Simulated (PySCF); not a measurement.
# C₃H₁₁NSi₂: runs on many settings, part 2 of 2

PySCF 2.14.0. Atoms count from 0. Earlier steps stand in the parts before.

**6. Indirect couplings: X3LYP/ANO-RCC-VDZP**

The job: settings as JSON, then the geometry in Å.

```
{"job": {"kind": "j", "xc": "X3LYP", "basis": "ANO-RCC-VDZP"}, "charge": 0, "multiplicity": 1}
N     -0.527720     1.368171    -1.186177
Si    -0.624903     0.730505     0.417979
Si    -2.496471    -0.614400     0.465916
C      0.965569    -0.249276     0.693780
C      1.519737    -1.115220    -0.400918
C      2.257156     0.112068     0.019376
H     -1.348974     1.782023    -1.595657
H      0.285636     1.894546    -1.463503
H     -0.611651     1.791821     1.456228
H     -3.569044    -0.142751    -0.418905
H     -2.244040    -2.006619     0.084194
H     -3.089117    -0.659916     1.806409
H      1.075745    -0.652661     1.694860
H      1.933758    -2.079667    -0.143571
H      1.020770    -1.098912    -1.358181
H      2.268665     0.954662    -0.655377
H      3.177886    -0.002342     0.573637
```

Method: X3LYP/ANO-RCC-VDZP indirect spin-spin coupling, non-relativistic, gas phase.

The program printed:

```text
coarse grid: 14392 points
cycle   1  E = -754.2622097338  dE =  5.135e-01  |g| = 5.702e-01  |ddm| = 5.389e+00
cycle   2  E = -754.1834152022  dE =  7.879e-02  |g| = 8.090e-01  |ddm| = 1.424e+00
cycle   3  E = -754.3401067098  dE = -1.567e-01  |g| = 5.544e-02  |ddm| = 9.121e-01
cycle   4  E = -754.3407786679  dE = -6.720e-04  |g| = 2.752e-02  |ddm| = 9.417e-02
cycle   5  E = -754.3409607577  dE = -1.821e-04  |g| = 7.462e-03  |ddm| = 3.460e-02
cycle   6  E = -754.3409746371  dE = -1.388e-05  |g| = 1.270e-03  |ddm| = 9.075e-03
cycle   7  E = -754.3409750479  dE = -4.108e-07  |g| = 3.828e-04  |ddm| = 1.592e-03
final grid: 127560 points
cycle   8  E = -754.3408480257  dE = -3.192e-05  |g| = 6.027e-03  |ddm| = 3.832e-02
cycle   9  E = -754.3408406848  dE =  7.341e-06  |g| = 8.255e-03  |ddm| = 1.312e-02
cycle  10  E = -754.3408570119  dE = -1.633e-05  |g| = 5.695e-04  |ddm| = 8.260e-03
cycle  11  E = -754.3408570920  dE = -8.005e-08  |g| = 2.148e-04  |ddm| = 8.258e-04
cycle  12  E = -754.3408571020  dE = -1.007e-08  |g| = 5.935e-05  |ddm| = 2.393e-04
cycle  13  E = -754.3408571030  dE = -9.277e-10  |g| = 1.217e-05  |ddm| = 7.951e-05
converged SCF energy = -754.3408571030

Indirect spin-spin couplings (Hz)
  i      j    bonds     total        FC       PSO       DSO        SD
  0 N    1 Si   1     20.786    22.585    -2.161     0.041     0.322
  0 N    2 Si   2      9.301     9.334    -0.025    -0.003    -0.006
  0 N    3 C    2     -2.952    -2.954     0.012    -0.004    -0.007
  0 N    4 C    3     -0.639    -0.636    -0.006    -0.009     0.011
  0 N    5 C    3     -0.695    -0.684    -0.008    -0.009     0.007
  0 N    6 H    1    -60.844   -57.023    -3.173    -0.334    -0.314
  0 N    7 H    1    -61.640   -57.852    -3.140    -0.346    -0.302
  0 N    8 H    2     -3.572    -3.694    -0.001     0.124    -0.000
  0 N    9 H    3     -0.128    -0.094    -0.022    -0.024     0.013
  0 N   10 H    3      0.006    -0.044    -0.008     0.057     0.000
  0 N   11 H    3     -4.937    -5.060    -0.025     0.140     0.008
  0 N   12 H    3     -3.313    -3.417    -0.072     0.174     0.002
  0 N   15 H    4     -0.240    -0.150     0.020    -0.133     0.024
  1 Si   2 Si   1    181.743   180.336    -0.976     0.045     2.338
  1 Si   3 C    1    -89.227   -89.603     1.670    -0.136    -1.158
  1 Si   4 C    2      3.147     3.018     0.106    -0.003     0.026
  1 Si   5 C    2      3.557     3.392     0.130     0.002     0.033
  1 Si   6 H    2     -1.739    -2.394     0.495     0.297    -0.137
  1 Si   7 H    2      1.485     0.625     0.626     0.297    -0.063
  1 Si   8 H    1   -294.432  -294.672     0.899    -0.383    -0.276
  1 Si   9 H    2     -6.051    -6.017    -0.069     0.116    -0.081
  1 Si  10 H    2     -7.246    -7.249    -0.039     0.115    -0.072
  1 Si  11 H    2    -12.314   -12.236    -0.088     0.092    -0.082
  1 Si  12 H    2     -2.863    -3.016     0.235     0.046    -0.128
  1 Si  13 H    3     -3.852    -3.934    -0.123     0.223    -0.018
  1 Si  14 H    3     -8.969    -9.099     0.192    -0.087     0.026
  1 Si  15 H    3     -8.585    -8.798     0.224    -0.056     0.046
  1 Si  16 H    3     -4.172    -4.279    -0.104     0.230    -0.019
  2 Si   3 C    2     -7.008    -7.146     0.084    -0.004     0.058
  2 Si   4 C    3     -0.770    -0.788     0.009     0.002     0.008
  2 Si   5 C    3     -4.259    -4.327     0.015     0.041     0.013
  2 Si   6 H    3     -0.741    -0.719    -0.065    -0.012     0.056
  2 Si   7 H    3    -14.070   -14.157    -0.226     0.328    -0.014
  2 Si   8 H    2    -33.731   -33.792    -0.025     0.151    -0.066
  2 Si   9 H    1   -273.435  -273.620     0.667    -0.188    -0.295
  2 Si  10 H    1   -290.554  -290.783     0.743    -0.190    -0.324
  2 Si  11 H    1   -267.442  -267.610     0.652    -0.181    -0.303
  2 Si  12 H    3      0.576     0.549    -0.035     0.024     0.038
  2 Si  14 H    4     -0.314    -0.308     0.009    -0.044     0.030
  2 Si  15 H    4      0.518     0.478    -0.099     0.158    -0.018
  2 Si  16 H    4     -1.256    -1.311    -0.130     0.180     0.005
  3 C    4 C    1     44.794    45.442    -0.871     0.223         -
  3 C    5 C    1     47.190    47.812    -0.844     0.222         -
  3 C    6 H    3      7.159     7.367     0.264    -0.472         -
  3 C    7 H    3      0.639     0.593     0.020     0.027         -
  3 C    8 H    2     12.332    12.492    -0.163     0.004         -
  3 C    9 H    3      5.229     5.471     0.027    -0.269         -
  3 C   10 H    3      0.658     0.628    -0.072     0.103         -
  3 C   11 H    3      0.007     0.114    -0.024    -0.083         -
  3 C   12 H    1    126.753   124.411     1.243     1.100         -
  3 C   13 H    2     -2.202    -2.302     0.358    -0.258         -
  3 C   14 H    2     -1.481    -1.680     0.385    -0.185         -
  3 C   15 H    2     -1.013    -1.213     0.402    -0.203         -
  3 C   16 H    2     -2.117    -2.238     0.379    -0.258         -
  4 C    5 C    1     54.248    55.044    -0.987     0.191         -
  4 C    6 H    4     -0.164    -0.096     0.243    -0.311         -
  4 C    8 H    3      4.092     4.319     0.144    -0.371         -
  4 C    9 H    4     -0.189    -0.077     0.049    -0.161         -
  4 C   10 H    4      0.280     0.200    -0.070     0.150         -
  4 C   12 H    2     -2.726    -2.842     0.336    -0.220         -
  4 C   13 H    1    133.888   132.113     0.929     0.846         -
  4 C   14 H    1    137.676   135.989     0.782     0.905         -
  4 C   15 H    2     -2.154    -2.205     0.343    -0.292         -
  4 C   16 H    2     -1.861    -1.868     0.348    -0.341         -
  5 C    6 H    4      0.447     0.517     0.278    -0.348         -
  5 C    7 H    4      0.328     0.196    -0.141     0.273         -
  5 C    8 H    3      0.122     0.191     0.037    -0.105         -
  5 C    9 H    4      1.338     1.474     0.100    -0.235         -
  5 C   10 H    4     -0.154    -0.099     0.093    -0.149         -
  5 C   11 H    4     -0.154    -0.027     0.092    -0.219         -
  5 C   12 H    2     -2.466    -2.595     0.350    -0.221         -
  5 C   13 H    2     -1.889    -1.888     0.339    -0.340         -
  5 C   14 H    2     -2.228    -2.266     0.325    -0.287         -
  5 C   15 H    1    135.380   133.582     0.895     0.903         -
  5 C   16 H    1    134.544   132.825     0.888     0.831         -
  6 H    7 H    2    -13.367   -13.943     5.018    -4.442         -
  6 H    8 H    3     -2.176    -1.607     0.687    -1.257         -
  6 H    9 H    4      0.521    -0.057    -0.597     1.176         -
  6 H   10 H    4     -0.314     0.171     0.306    -0.790         -
  6 H   11 H    4     -0.903    -0.167     0.307    -1.044         -
  6 H   12 H    4      0.962     1.767     1.219    -2.023         -
  6 H   13 H    5     -0.416    -0.006     1.066    -1.476         -
  6 H   15 H    5     -0.227    -0.082     0.886    -1.031         -
  6 H   16 H    5     -0.532    -0.119     1.155    -1.568         -
  7 H    8 H    3     -1.488    -1.075     0.471    -0.885         -
  7 H    9 H    4     -0.856    -0.510     0.906    -1.251         -
  7 H   11 H    4      2.754     3.592     0.770    -1.608         -
  7 H   12 H    4     -0.750    -0.231     0.984    -1.503         -
  7 H   13 H    5     -0.269    -0.013     0.897    -1.152         -
  7 H   14 H    5      0.366     0.036    -0.405     0.735         -
  7 H   15 H    5      0.730    -0.251    -2.265     3.246         -
  7 H   16 H    5     -0.151    -0.062     0.502    -0.591         -
  8 H    9 H    3     -1.116    -0.410     0.285    -0.991         -
  8 H   10 H    3      8.427     9.681     0.464    -1.718         -
  8 H   11 H    3     -1.261    -1.279     0.007     0.011         -
  8 H   12 H    3     -0.303    -0.357     0.062    -0.007         -
  8 H   14 H    4     -1.207    -0.289     0.622    -1.540         -
  8 H   16 H    4     -0.244    -0.055     0.489    -0.678         -
  9 H   10 H    2     -5.342    -4.215     0.609    -1.736         -
  9 H   11 H    2     -7.640    -6.541     0.630    -1.729         -
  9 H   12 H    4     -1.084    -0.270     0.417    -1.231         -
  9 H   13 H    5     -0.447    -0.013     0.388    -0.822         -
  9 H   15 H    5     -0.475    -0.089     0.330    -0.715         -
 10 H   11 H    2     -5.418    -4.263     0.627    -1.782         -
 10 H   13 H    5      0.327     0.085    -0.074     0.316         -
 10 H   14 H    5      0.457     0.057    -0.431     0.831         -
 10 H   15 H    5     -0.240     0.010     0.421    -0.671         -
 11 H   13 H    5     -0.302     0.004     0.289    -0.595         -
 11 H   14 H    5     -0.610    -0.046     0.257    -0.822         -
 11 H   15 H    5     -0.444     0.045     0.428    -0.916         -
 12 H   13 H    3     10.511    10.262     0.311    -0.061         -
 12 H   14 H    3      6.603     7.133     2.056    -2.587         -
 12 H   15 H    3      6.253     6.796     2.054    -2.597         -
 12 H   16 H    3     10.510    10.260     0.301    -0.051         -
 13 H   14 H    2     -9.628    -9.283     2.449    -2.794         -
 13 H   15 H    3      4.097     4.733     2.042    -2.678         -
 13 H   16 H    3      8.961     8.902     0.471    -0.412         -
 14 H   15 H    3      8.890     8.673     0.296    -0.079         -
 14 H   16 H    3      4.566     5.200     2.058    -2.692         -
 15 H   16 H    2     -9.915    -9.568     2.444    -2.791         -
```

Wall time 40 s (1 thread of Arm Neoverse V1, shared host); peak memory 0.82 GiB.

The basis is not made for couplings: without tight functions at the nuclei these values are rough.

A choice of the couplings up to four bonds, sorted by the number of bonds, with means over like pairs; isotopes 13C, 1H, 15N, 29Si:

```
   pair  bonds  J (Hz)  Fermi contact (Hz)  dihedral (°)
 Si1–H8      1  -294.4              -294.7             –
 Si2–H9      1  -277.1              -277.3             –
Si1–Si2      1   181.7               180.3             –
 C4–H14      1   137.7               136.0             –
 C5–H15      1   135.4               133.6             –
 C5–H16      1   134.5               132.8             –
 C4–H13      1   133.9               132.1             –
 C3–H12      1   126.8               124.4             –
 Si1–C3      1   -89.2               -89.6             –
 Si2–H8      2   -33.7               -33.8             –
  H6–H7      2   -13.4               -13.9             –
  C3–H8      2    12.3                12.5             –
H15–H16      2    -9.9                -9.6             –
H13–H14      2    -9.6                -9.3             –
 N0–Si2      2     9.3                 9.3             –
 Si1–H9      2    -8.5                -8.5             –
 Si2–C3      2    -7.0                -7.1             –
 H9–H10      2    -6.1                -5.0             –
H12–H13      3    10.5                10.3             3
H12–H16      3    10.5                10.3            -3
Si1–H14      3    -9.0                -9.1             4
H13–H16      3     9.0                 8.9             0
H14–H15      3     8.9                 8.7            -1
Si1–H15      3    -8.6                -8.8            -1
 Si2–H6      3    -7.4                -7.4             –
H12–H14      3     6.6                 7.1           147
H12–H15      3     6.3                 6.8          -147
Si2–H16      4    -1.3                -1.3             –
 H8–H14      4    -1.2                -0.3             –
```

The spin-dipole term was solved for some atoms only; pairs without it lack that part.

Quadrupole couplings from the field gradients of the same density:

| atom | isotope | eQq/h (MHz) | η |
| --- | --- | --- | --- |
| N0 | 14N | -4.351 | 0.36 |

Shifts (WP04/ANO-RCC-VDZP, unscaled) and these couplings together give the proton spectrum at 400 MHz below.

1H NMR δ 5.06 (qd, J = 2.0, 1.2 Hz, 1H), 2.96 (d, J = 2.0 Hz, 3H), 0.76 (m, 1H), 0.66 (m, 1H), 0.64 (m, 1H), 0.24 (m, 1H), -0.15 (br s, 2H), -0.22 (m, 1H).

**7. Run by run: NMR shifts**

Isotropic shieldings (ppm) of some atoms, chosen among heavy atoms and hydrogens apart, means over like atoms, with basis size and wall time:

```csv
run,C5,C4,H8,H9,N0,Si1,Si2,functions,time
WP04/ANO-RCC-VDZP,177.1,178.1,27.01,29.12,250.8,432.0,507.3,147,32 s
revPBE/pcseg-1 in dimethylsulfoxide,186.9,187.9,26.24,28.65,267.0,361.7,454.5,147,17 s
PBE0/ANO-RCC-VDZP in acetone,190.2,191.3,26.09,28.43,265.8,432.8,524.7,147,30 s
```

**8. Results**

The summary covers parts 1 to 2.

| quantity | value |
| --- | --- |
| 13C shifts against TMS (WP04/ANO-RCC-VDZP) | 2.7, 1.7, -0.7 ppm |
| 1H shifts against TMS (WP04/ANO-RCC-VDZP, means over atoms taken as alike) | 5.06, 2.96, 0.76, 0.66, 0.64, 0.24, -0.15, -0.22 ppm |
| 15N shifts against NH3 (WP04/ANO-RCC-VDZP) | 5.3 ppm |
| 29Si shifts against TMS (WP04/ANO-RCC-VDZP) | -34.0, -109.3 ppm |
| largest coupling of the table (X3LYP/ANO-RCC-VDZP) | 1J(Si,H) Si1–H8, -294.4 Hz |
| range of the shielding of Si1 | 361.7 to 432.8 ppm |
| property runs in this session | 5, of which 0 failed and 1 gave unsound results |

What this shows: Single values in the summary come from the first run of each kind that ended normally (WP04/ANO-RCC-VDZP; X3LYP/ANO-RCC-VDZP), which need not be the best level. At WP04/ANO-RCC-VDZP: The widest tensor belongs to C3: span 72 ppm, with a paramagnetic part of -67 ppm. In the run at X3LYP/ANO-RCC-VDZP, the largest coupling of the table is Si1–H8, -294.4 Hz, of which the Fermi-contact term gives -294.7 Hz. Couplings across rotatable bonds belong to this one conformer; where others are populated, the observed values are averages. Across the 3 runs the shielding of Si1 moves most, between 361.7 (revPBE/pcseg-1 in dimethylsulfoxide) and 432.8 ppm (PBE0/ANO-RCC-VDZP in acetone). Couplings from bases without tight functions are rough.
